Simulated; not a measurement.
# Pt6 slab, AgPt6 slab, Ag2Pt6 slab and more: relaxing the atoms

Aim: for Pt6 slab, AgPt6 slab, Ag2Pt6 slab and more, 6 runs in a chain (relaxing the atoms).

Program: an electronic-structure code. Level of theory: DFT PBE, scalar-relativistic, plane waves, PAW. These are calculated values, not measurements.

**1. The starting structure**

The structure is trigonal, space group P-3m1 (No. 164). Conventional cell: a = 2.775 Å, b = 2.775 Å, c = 28.328 Å, α = 90.00°, β = 90.00°, γ = 120.00°. Pt (site symmetry 3m) is surrounded by 9 Pt at 2.77 Å. Pt (site symmetry 3m) is surrounded by 12 Pt at 2.77 Å.

Structure file:

```
CELL_PARAMETERS angstrom
2.77469 0.00000 0.00000
1.38734 2.40295 0.00000
0.00000 0.00000 28.32761
ATOMIC_POSITIONS crystal
Pt 0.00000 0.00000 0.30006
Pt 0.33333 0.33333 0.38004
Pt 0.66667 0.66667 0.46001
Pt 0.00000 0.00000 0.53999
Pt 0.33333 0.33333 0.61996
Pt 0.66667 0.66667 0.69994
```

**2. Relaxing the atoms: Pt6 slab, no spin**

The input, input.yaml:

```yaml
crystal:
  lattice:
    - [2.7746870094, 0.0, 0.0]
    - [1.3873435047, 2.4029494377, 0.0]
    - [0.0, 0.0, 28.3276122815]
  atoms:
    - { symbol: Pt, position: [0.0, 0.0, 0.3000605881] }
    - { symbol: Pt, position: [0.3333333333, 0.3333333333, 0.3800363528] }
    - { symbol: Pt, position: [0.6666666667, 0.6666666667, 0.4600121176] }
    - { symbol: Pt, position: [0.0, 0.0, 0.5399878824] }
    - { symbol: Pt, position: [0.3333333333, 0.3333333333, 0.6199636472] }
    - { symbol: Pt, position: [0.6666666667, 0.6666666667, 0.6999394119] }
scf:
  occupations: { method: gaussian, width: 0.1 }
output:
  forces: true
  stress: false
  write_density: true
  write_potential: true
  elf: true
  volumetric_format: npy
hamiltonian:
  xc: pbe
efield:
  axis: 3
  dipole_correction: true
kpoints:
  mp_grid: { grid: [18, 18, 1] }
relax:
  f_tol: 0.01
```

Run with:

```
dft run input.yaml --threads 4 --pin off --max-ram 8192MiB --backend cpu --events-out ev --progress --plain --runs-dir out
```

The log of the run:

```text
Warning: RAYON_NUM_THREADS=4 ignored (pool sized by the plan → 4); use --threads N
Engine: dft, aarch64-unknown-linux-gnu
Pseudopotentials: kind: paw
Pseudopotential: Pt, paw, valence charge 18, recommended cutoff 420 eV (normal), Pt.paw
Functional definition: PBE
  parameter kappa = 0.804
  parameter beta = 0.06672455060314922
  exchange = pbe_x(kappa = kappa, mu = beta*pi^2/3)
  correlation = pbe_c(beta = beta)
Crystal: 6 atoms, lattice volume = 188.872 Å³
Basis set: ecut = 420 eV, 3707 PW (Γ), exchange–correlation on 40×40×384 points (8 copies of the dense FFT grid, shifted against one another)
Bands: 65, of which v1, the nominal top of the filled ones, is band 54 counted from 1 (53 counted from 0)
Symmetry: 6 space group operations
k-points: 37 of 324 (time reversal used)
Non-local potential: Pt, projectors of the file, l = 0: 3, l = 1: 2, l = 2: 2, l = 3: 1
PAW form: soft (Blöchl's): semilocal exchange-correlation on the pseudo side does not see the compensation charge
PAW one-centre angular grid: Pt, 590 points (default); XC on 64 Gauss nodes
Initial density: superposition of atomic densities (neutral atoms: chi_scale 0, normalization atom), corrected by the library's trained network
Initial wavefunctions: pseudopotential atomic-orbital guess
Functional: x = pbe(κ = 0.804, μ = 0.2195149727645171), c = pbe(β = 0.06672455060314922)
SCF iter   1: F=—  HF=-75136.905459 eV  |F-HF|=—  |Δ(HF+E_count)|=         —  Δρ=1.31e-2  dr2=4.62e0  ethr=1.77e-3  p=0.000 e·Å  D=1.13e-13 V/Å  ΔV_dip=-0.00 eV  dr2_dipole=6.11e-8  V_vac-E_F(+/−)=5.14/5.14 eV  ⟨swp⟩=8.6  Hψ=10561  notcnv=0  defer=20
efield: sawtooth ramp at fractional position 0.9500 (placed from the atoms, in the widest stretch of the axis that holds none; the zero of the levels goes with the place), width 0.1000; the density the first Hamiltonian is built on has a dipole p = 0.000 e·Å; the dipole correction subtracts the counter field D = 1.13e-13 V/Å, which shifts the + side's vacuum level by -0.00 eV against the − side's; the planar-averaged density in the ramp window peaks in size at 1.1e-5 e/Å³
preconditioner: auto → LDOS  [metal: Δε(μ)=0.005 eV  Ē_g=7.675 eV  σ=0.100 eV  W_gap=0.03  n_scr=22 (ndim 8)  ℏωp=20.9 eV  f_vac=0.481  D(μ)=12.47/eV (n_scr^D=156)  β→1.0]
SCF iter   2: F=—  HF=-75136.858240 eV  |F-HF|=—  |Δ(HF+E_count)|=   4.72e-2  Δρ=5.43e-3  dr2=3.83e-1  ethr=1.77e-3  p=0.000 e·Å  D=9.96e-5 V/Å  ΔV_dip=-0.00 eV  dr2_dipole=1.03e-6  V_vac-E_F(+/−)=5.69/5.69 eV  ⟨swp⟩=1.7  Hψ=2828  notcnv=0  defer=77
SCF iter   3: F=—  HF=-75136.856607 eV  |F-HF|=—  |Δ(HF+E_count)|=   1.63e-3  Δρ=3.21e-3  dr2=7.12e-2  ethr=3.55e-4  p=-0.000 e·Å  D=-2.40e-4 V/Å  ΔV_dip=0.01 eV  dr2_dipole=2.19e-6  V_vac-E_F(+/−)=5.61/5.60 eV  ⟨swp⟩=2.1  Hψ=2899  notcnv=0  defer=109
SCF iter   4: F=—  HF=-75136.849018 eV  |F-HF|=—  |Δ(HF+E_count)|=   7.59e-3  Δρ=4.96e-4  dr2=1.00e-3  ethr=6.60e-5  p=0.000 e·Å  D=7.16e-5 V/Å  ΔV_dip=-0.00 eV  dr2_dipole=2.54e-9  V_vac-E_F(+/−)=5.72/5.72 eV  ⟨swp⟩=2.0  Hψ=3272  notcnv=0  defer=109
SCF iter   5: F=—  HF=-75136.849262 eV  |F-HF|=—  |Δ(HF+E_count)|=   2.44e-4  Δρ=1.66e-4  dr2=4.82e-5  ethr=9.29e-7  p=-0.000 e·Å  D=-1.65e-5 V/Å  ΔV_dip=0.00 eV  dr2_dipole=2.34e-9  V_vac-E_F(+/−)=5.70/5.70 eV  ⟨swp⟩=3.1  Hψ=4530  notcnv=0  defer=98
SCF iter   6: F=—  HF=-75136.849277 eV  |F-HF|=—  |Δ(HF+E_count)|=   1.50e-5  Δρ=4.11e-5  dr2=9.84e-6  ethr=4.46e-8  p=0.000 e·Å  D=1.78e-6 V/Å  ΔV_dip=-0.00 eV  dr2_dipole=3.02e-8  V_vac-E_F(+/−)=5.70/5.70 eV  ⟨swp⟩=2.4  Hψ=3811  notcnv=0  defer=97
SCF iter   7: F=—  HF=-75136.849278 eV  |F-HF|=—  |Δ(HF+E_count)|=   5.87e-7  Δρ=1.56e-5  dr2=2.67e-6  ethr=2.31e-9  p=0.000 e·Å  D=6.55e-7 V/Å  ΔV_dip=-0.00 eV  dr2_dipole=6.22e-9  V_vac-E_F(+/−)=5.70/5.70 eV  ⟨swp⟩=12.3  Hψ=20505  notcnv=0
SCF iter   8: F=-75136.849279 eV  HF=-75136.849279 eV  |F-HF|=1.59e-7  |Δ(HF+E_count)|=   6.51e-7  Δρ=5.47e-6  dr2=2.37e-7  ethr=2.31e-9  p=-0.000 e·Å  D=-3.40e-7 V/Å  ΔV_dip=0.00 eV  dr2_dipole=6.31e-11  V_vac-E_F(+/−)=5.70/5.70 eV  ⟨swp⟩=11.0  Hψ=18743  notcnv=0
SCF 1 converged in 8 iterations: F = -75136.849279 eV  dr2 = 2.37e-7
relax step   1: F+E_penalty+E_count = -75136.84927854 eV  Δ(F+E_penalty+E_count) = +0.000e0 eV  max|allowed force component| = 5.628e-1 eV/Å  Δτ_max = 0.0000 Å  (8 SCF iters, dr2 threshold 2.50e-6 eV, accepted)
[... 13 lines left out ...]
relax step   2: F+E_penalty+E_count = -75136.90414904 eV  Δ(F+E_penalty+E_count) = -5.487e-2 eV  max|allowed force component| = 3.199e-1 eV/Å  Δτ_max = 0.1949 Å  (7 SCF iters, dr2 threshold 1.98e-5 eV, accepted)
[... 10 lines left out ...]
relax step   3: F+E_penalty+E_count = -75136.91902818 eV  Δ(F+E_penalty+E_count) = -1.488e-2 eV  max|allowed force component| = 4.425e-2 eV/Å  Δτ_max = 0.0452 Å  (7 SCF iters, dr2 threshold 6.39e-6 eV, accepted)
[... 11 lines left out ...]
relax step   4: F+E_penalty+E_count = -75136.91947389 eV  Δ(F+E_penalty+E_count) = -4.457e-4 eV  max|allowed force component| = 3.583e-3 eV/Å  Δτ_max = 0.0157 Å  (8 SCF iters, dr2 threshold 1.22e-7 eV, accepted)
[... 6 lines left out ...]
relax step   5: F+E_penalty+E_count = -75136.91947394 eV  Δ(F+E_penalty+E_count) = -4.831e-8 eV  max|allowed force component| = 3.576e-3 eV/Å  Δτ_max = 0.0000 Å  (2 SCF iters, accepted)
NSCF: frozen V_eff on 37 k-points
the band table was solved once a step of the walk had ended and its energy, with any forces and stress, was formed, with the checks that follow a solve (12681 applications of the Hamiltonian). They found nothing against the state; the energy, forces and stress were not computed again (output.eigenvalues in the input reference)
WARN: The output density's exchange-correlation potential varies sharply where the density is thin. Do not read a vacuum level from v_tot or v_xc, or from such a field of the output density. On a cell that repeats whose density bears no net charge and no dipole along the vacuum's axis use v_es (v_loc + v_h of the components); under efield.dipole_correction with no amplitude use v_es + v_field, which holds any external_charges[].barrier, or the levels of the report's work_function block, which leave it out; under a non-zero efield.amplitude the vacuum is tilted and has no level; on a cell that repeats and bears such a dipole with no correction it is tilted too, and efield.dipole_correction with no amplitude gives each side of its ramp a level where efield: is served; in a cell that repeats whose density bears a net charge (total_charge, or a fill off its count) it is curved and has none; of a slab under crystal.periodic whose density bears no net charge use v_es, which has a level on each side, short of where the two are joined; of another it falls or rises all the way out and has none; of a slab beside external_charges read slab_vacuum_level instead, which it has where they leave it neutral. The grid or the basis barely resolves most such structure, and the values can differ between equally converged runs; as a rule a tighter scf.convergence.dr2_threshold does not remove it. Where the density itself ripples (under the LDA too) a higher basis.ecutwfc lessens it. The files hold the spikes' plane waves up to the density's cutoff. Files: v_tot_of_output_density and the like, and their columns of v_z.tsv (output.write_potential); v_xc_of_output_density and the like, and their columns of v_comp_z.tsv (output.write_potential_components). Measured: with its Gaussian average of σ = 0.25 Å subtracted twice, the exchange-correlation potential is over 0.1 eV at 7 of the grid points where the equally averaged density (valence and model cores) is under 1e-3 e/Å³, and 0.129 eV at the most among them, at an averaged density of 9.7e-9 e/Å³. See output.write_potential in the manual, Limitations
SCF converged after 2 iterations
Free energy (F): -75136.919474 eV
Harris-Foulkes:  -75136.919474 eV  (|F-HF|=7.61e-9)
Internal energy: -75136.862201 eV  (E = F + TS)
E sigma→0 (E₀):  -75136.890837 eV
Entropy (-TS):   -0.057273 eV (-9.546 meV/atom)
Fermi energy:    8.151595 eV
Dipole field:    D = -0.000001 V/Å  (p = -0.000002 e·Å, saw-weighted, corrected)
Work function:   Φ+ = 5.7442 eV   Φ− = 5.7442 eV
Levels:          The Fermi level and band energies are counted from a zero that moves with the ramp; work functions are not
--- Per-component energies (eV) ---
  E_band       = -2380.169800
  E_kinetic    = 3819.697048
  E_local      = -204679.721834  (includes V_loc(G=0)·N_el)
  E_nonlocal   = 1199.766639
  E_hartree    = 100411.575786
  E_xc         = -1567.378013
  E_vxc        = -1812.427923  (∫ρ·V_xc dr)
  E_paw        = -56723.779545  (= ΣΔE_a)
  E_vpaw       = -1730.638513  (= ΣTr[D̂ρ^β])
  E_aug_tail   = 0.001238  (compensation charges beyond the density's cutoff)
  E_efield     = 0.000000  (sawtooth field / dipole correction)
  E_vefield    = 0.000000  (∫n·V_field dr)
  E_ewald      = 82402.976480
  E_smearing   = -0.057273  (= −TS)
  E_closure    = 0.000000  (closes the sum)
  Σ components = -75136.919474   (vs F -75136.919474, Δ=0.00e0)
--- Forces (eV/Å), atoms counted from 1 ---
  atom   1  Pt    -0.00000000    -0.00000000     0.00357560
  atom   2  Pt    -0.00000000    -0.00000000     0.00299617
  atom   3  Pt     0.00000000     0.00000000     0.00310445
  atom   4  Pt    -0.00000000    -0.00000000    -0.00313091
  atom   5  Pt     0.00000000     0.00000000    -0.00297944
  atom   6  Pt     0.00000000     0.00000000    -0.00356817
  max |Σ_I F_I| component: 2.29e-6 eV/Å
--- Band table (eV; the first three rows and the last of 37) ---
  k-point 0: bands = ["-90.2792", "-90.2660", "-90.1987", "-90.1986", "-89.7490", "-89.7490", "-44.6187", "-44.4863", "-44.3570", "-44.3490", "-44.3490", "-44.3220", "-44.3220", "-44.2855", "-44.2626", "-44.2626", "-44.2616", "-44.2616", "-43.9033", "-43.9033", "-43.9033", "-43.9033", "-43.7160", "-43.7160", "-1.5256", "-0.7884", "0.0877", "0.7872", "1.1959", "1.2224", "4.1969", "4.2136", "4.5004", "4.5335", "4.5335", "4.6722", "4.6722", "4.7406", "4.7406", "4.8386", "4.8386", "5.0093", "5.2051", "5.2051", "5.2241", "5.2241", "6.1181", "6.5804", "6.5804", "6.7185", "6.7185", "7.0434", "7.0434", "7.5020", "7.5020", "7.9502", "7.9502", "8.1150", "8.1384", "8.1384", "8.5471", "13.6128", "13.6236", "14.6563", "14.8060"]
[... 3 lines left out ...]
--- Relaxed structure (5 steps of the walk, 5 accepted, 0 SCFs on fresh bases) ---
  F+E_penalty+E_count = -75136.91947394 eV   max|allowed force component| = 3.576e-3 eV/Å
  atoms:
    - { symbol: Pt, position: [-2.205901877796246e-18, -1.9013214073536137e-33, 0.2942220886107176] }
    - { symbol: Pt, position: [0.33333333333333326, 0.3333333333333333, 0.37716619403512713] }
    - { symbol: Pt, position: [0.6666666666666665, 0.6666666666666666, 0.4591474739532172] }
    - { symbol: Pt, position: [3.2673011434314725e-19, 2.09279610027986e-34, 0.5408526595802214] }
    - { symbol: Pt, position: [0.33333333333333326, 0.3333333333333333, 0.6228337728154734] }
    - { symbol: Pt, position: [0.6666666666666665, 0.6666666666666666, 0.7057778110052435] }
```

It took 83 s on 4 threads of Arm Neoverse N1, shared host; peak memory 0.88 GiB.

The steps of the relaxation:

```
step  energy from step 1 (eV/cell)  largest force component (eV/Å)
   1                        0.0000                          0.5628
   2                       -0.0549                          0.3199
   3                       -0.0697                          0.0442
   4                       -0.0702                          0.0036
   5                       -0.0702                          0.0036
```

Step 1 is the start.

The cell repeats along c, and a dipole correction in the vacuum removes the field between the copies.

Density in a lattice plane of the grid's cell (edges 2.77 and 28.33 Å, at 0.000 of the third edge), which holds Pt.

Ten even steps from '0' (0.00 e/Å³) to '9' (11.32 e/Å³):
```
000000
000000
000000
000000
000000
000100
000000
000000
950005
000000
000100
000000
000000
961016
000000
000000
000000
000000
000000
000000
```
Columns run along the first of these edges and rows up along the second, over one cell in 6 and 20 even steps from the bottom left corner. Atoms in the plane (fractional): Pt at (1.00, 0.29), Pt at (0.00, 0.54).

ELF in the same plane.

Values, 12 rows by 6 columns:
```
0.00 0.00 0.00 0.00 0.00 0.00
0.00 0.00 0.00 0.00 0.00 0.00
0.17 0.18 0.21 0.23 0.21 0.18
0.12 0.16 0.23 0.26 0.23 0.16
0.23 0.24 0.24 0.22 0.24 0.24
0.24 0.25 0.24 0.22 0.24 0.25
0.12 0.16 0.24 0.27 0.24 0.16
0.30 0.28 0.23 0.21 0.23 0.28
0.26 0.25 0.21 0.18 0.21 0.25
0.00 0.00 0.00 0.00 0.00 0.00
0.00 0.00 0.00 0.00 0.00 0.00
0.00 0.00 0.00 0.00 0.00 0.00
```
Columns run along the first of these edges and rows up along the second, over one cell in 6 and 12 even steps from the bottom left corner. Atoms in the plane (fractional): Pt at (1.00, 0.29), Pt at (0.00, 0.54).

Both are smooth fields of the valence electrons: close to the nuclei they are not physical.

**3. Relaxing the atoms: AgPt6 slab**

The input, input.yaml:

```yaml
crystal:
  lattice:
    - [2.7746870094, 0.0, 0.0]
    - [1.3873435047, 2.4029494377, 0.0]
    - [0.0, 0.0, 30.5931347378]
  atoms:
    - { symbol: Pt, position: [0.0, 0.0, 0.2778401126] }
    - { symbol: Pt, position: [0.3333333333, 0.3333333333, 0.3518934084] }
    - { symbol: Pt, position: [0.6666666667, 0.6666666667, 0.4259467042] }
    - { symbol: Pt, position: [0.0, 0.0, 0.5] }
    - { symbol: Pt, position: [0.3333333333, 0.3333333333, 0.5740532958] }
    - { symbol: Pt, position: [0.6666666667, 0.6666666667, 0.6481065916] }
    - { symbol: Ag, position: [0.0, 0.0, 0.7221598874] }
scf:
  occupations: { method: gaussian, width: 0.1 }
output:
  forces: true
  stress: false
hamiltonian:
  xc: pbe
efield:
  axis: 3
  dipole_correction: true
kpoints:
  mp_grid: { grid: [18, 18, 1] }
relax:
  f_tol: 0.01
```

Run with:

```
dft run input.yaml --threads 4 --pin off --max-ram 8192MiB --backend cpu --events-out ev --progress --plain --runs-dir out
```

The log of the run (excerpt; [...] marks lines left out):

```text
[...]
relax step   5: F+E_penalty+E_count = -82727.68349458 eV  Δ(F+E_penalty+E_count) = -4.744e-8 eV  max|allowed force component| = 4.182e-3 eV/Å  Δτ_max = 0.0000 Å  (2 SCF iters, accepted)
SCF converged after 2 iterations
Free energy (F): -82727.683495 eV
[...]
E sigma→0 (E₀):  -82727.653078 eV
Entropy (-TS):   -0.060833 eV (-8.690 meV/atom)
Fermi energy:    9.269860 eV
Dipole field:    D = 0.030776 V/Å  (p = 0.034692 e·Å, saw-weighted, corrected)
Work function:   Φ+ = 4.7733 eV   Φ− = 5.7149 eV
Levels:          The Fermi level and band energies are counted from a zero that moves with the ramp; work functions are not
[...]
--- Forces (eV/Å), atoms counted from 1 ---
  atom   1  Pt     0.00000000     0.00000000    -0.00196906
  atom   2  Pt    -0.00000000     0.00000000    -0.00418654
  atom   3  Pt     0.00000000    -0.00000000    -0.00051488
  atom   4  Pt    -0.00000000    -0.00000000     0.00159855
  atom   5  Pt     0.00000000    -0.00000000     0.00141156
  atom   6  Pt    -0.00000000    -0.00000000     0.00243002
  atom   7  Ag    -0.00000000    -0.00000000     0.00119547
[...]
--- Relaxed structure (5 steps of the walk, 5 accepted, 0 SCFs on fresh bases) ---
  F+E_penalty+E_count = -82727.68349458 eV   max|allowed force component| = 4.182e-3 eV/Å
  atoms:
    - { symbol: Pt, position: [-1.3968624620209394e-17, -3.576133876029658e-33, 0.2709933591593096] }
    - { symbol: Pt, position: [0.33333333333333337, 0.3333333333333333, 0.3476870923242661] }
    - { symbol: Pt, position: [0.6666666666666667, 0.6666666666666666, 0.42345265317111885] }
    - { symbol: Pt, position: [-1.786256229022182e-18, -4.961508319597876e-35, 0.49912446240667696] }
    - { symbol: Pt, position: [0.33333333333333337, 0.3333333333333333, 0.5751791848502159] }
    - { symbol: Pt, position: [0.6666666666666667, 0.6666666666666666, 0.6522424980042665] }
    - { symbol: Ag, position: [1.8689829149042902e-17, 4.406639702575657e-33, 0.7313207500841467] }
```

Run time: 85 s. Hardware: 4 threads of Arm Neoverse N1, shared host; peak memory 0.91 GiB.

The relaxation lowered the energy by 0.132 eV over 5 steps; the largest move was 0.28 Å.

**4. Relaxing the atoms: Ag2Pt6 slab**

The input, input.yaml:

```yaml
crystal:
  lattice:
    - [2.7746870094, 0.0, 0.0]
    - [1.3873435047, 2.4029494377, 0.0]
    - [0.0, 0.0, 32.8586571941]
  atoms:
    - { symbol: Pt, position: [0.0, 0.0, 0.2586837298] }
    - { symbol: Pt, position: [0.3333333333, 0.3333333333, 0.3276312356] }
    - { symbol: Pt, position: [0.6666666667, 0.6666666667, 0.3965787414] }
    - { symbol: Pt, position: [0.0, 0.0, 0.4655262471] }
    - { symbol: Pt, position: [0.3333333333, 0.3333333333, 0.5344737529] }
    - { symbol: Pt, position: [0.6666666667, 0.6666666667, 0.6034212586] }
    - { symbol: Ag, position: [0.0, 0.0, 0.6723687644] }
    - { symbol: Ag, position: [0.3333333333, 0.3333333333, 0.7413162702] }
scf:
  occupations: { method: gaussian, width: 0.1 }
output:
  forces: true
  stress: false
hamiltonian:
  xc: pbe
efield:
  axis: 3
  dipole_correction: true
kpoints:
  mp_grid: { grid: [18, 18, 1] }
relax:
  f_tol: 0.01
```

Run with:

```
dft run input.yaml --threads 4 --pin off --max-ram 8192MiB --backend cpu --events-out ev --progress --plain --runs-dir out
```

The log of the run (excerpt; [...] marks lines left out):

```text
Warning: RAYON_NUM_THREADS=4 ignored (pool sized by the plan → 4); use --threads N
[...]
[... 2 set-up lines as earlier in the session ...]
Pseudopotential: Ag, paw, valence charge 19, recommended cutoff 420 eV (normal), Ag.paw
[... 1 set-up line as earlier in the session ...]
[...]
Crystal: 8 atoms, lattice volume = 219.083 Å³
Basis set: ecut = 420 eV, 4321 PW (Γ), exchange–correlation on 40×40×450 points (8 copies of the dense FFT grid, shifted against one another)
Bands: 88, of which v1, the nominal top of the filled ones, is band 73 counted from 1 (72 counted from 0)
[... 1 set-up line as earlier in the session ...]
Space group: P3m1 (ITA 156), of the structure as read, at distance tolerance 6.0e-5 Å
k-points: 37 of 324 (time reversal used)
[...]
  atom   7  Ag     0.00000000     0.00000000     0.00008031
  atom   8  Ag     0.00000000     0.00000000    -0.00014001
[...]
--- Relaxed structure (5 steps of the walk, 5 accepted, 0 SCFs on fresh bases) ---
  F+E_penalty+E_count = -90318.22115578 eV   max|allowed force component| = 1.277e-3 eV/Å
  atoms:
    - { symbol: Pt, position: [-2.7310565218610746e-17, -1.6190752441911674e-17, 0.25022604619195465] }
    - { symbol: Pt, position: [0.33333333333333326, 0.33333333333333337, 0.32169978374928754] }
    - { symbol: Pt, position: [0.6666666666666665, 0.6666666666666667, 0.39230934513663995] }
    - { symbol: Pt, position: [-1.973014302182346e-17, -1.6190752441911674e-17, 0.4628342012633186] }
    - { symbol: Pt, position: [0.33333333333333326, 0.33333333333333337, 0.5337753576150204] }
    - { symbol: Pt, position: [0.6666666666666665, 0.6666666666666667, 0.6055325258300587] }
    - { symbol: Ag, position: [-7.495385604917944e-18, -1.619075244191167e-17, 0.6789824244534577] }
    - { symbol: Ag, position: [0.33333333333333326, 0.33333333333333337, 0.7546403157602625] }
```

Wall time 2.1 min (4 threads of Arm Neoverse N1, shared host); peak memory 1 GiB.

Step by step:

| step | E - E(step 1) (eV/cell) | largest force component (eV/Å) |
| --- | --- | --- |
| 1 | 0.0000 | 0.8600 |
| 2 | -0.1451 | 0.3615 |
| 3 | -0.2154 | 0.0580 |
| 4 | -0.2193 | 0.0115 |
| 5 | -0.2194 | 0.0013 |

Step 1 is the start.

(Continued in part 2 of 2.)
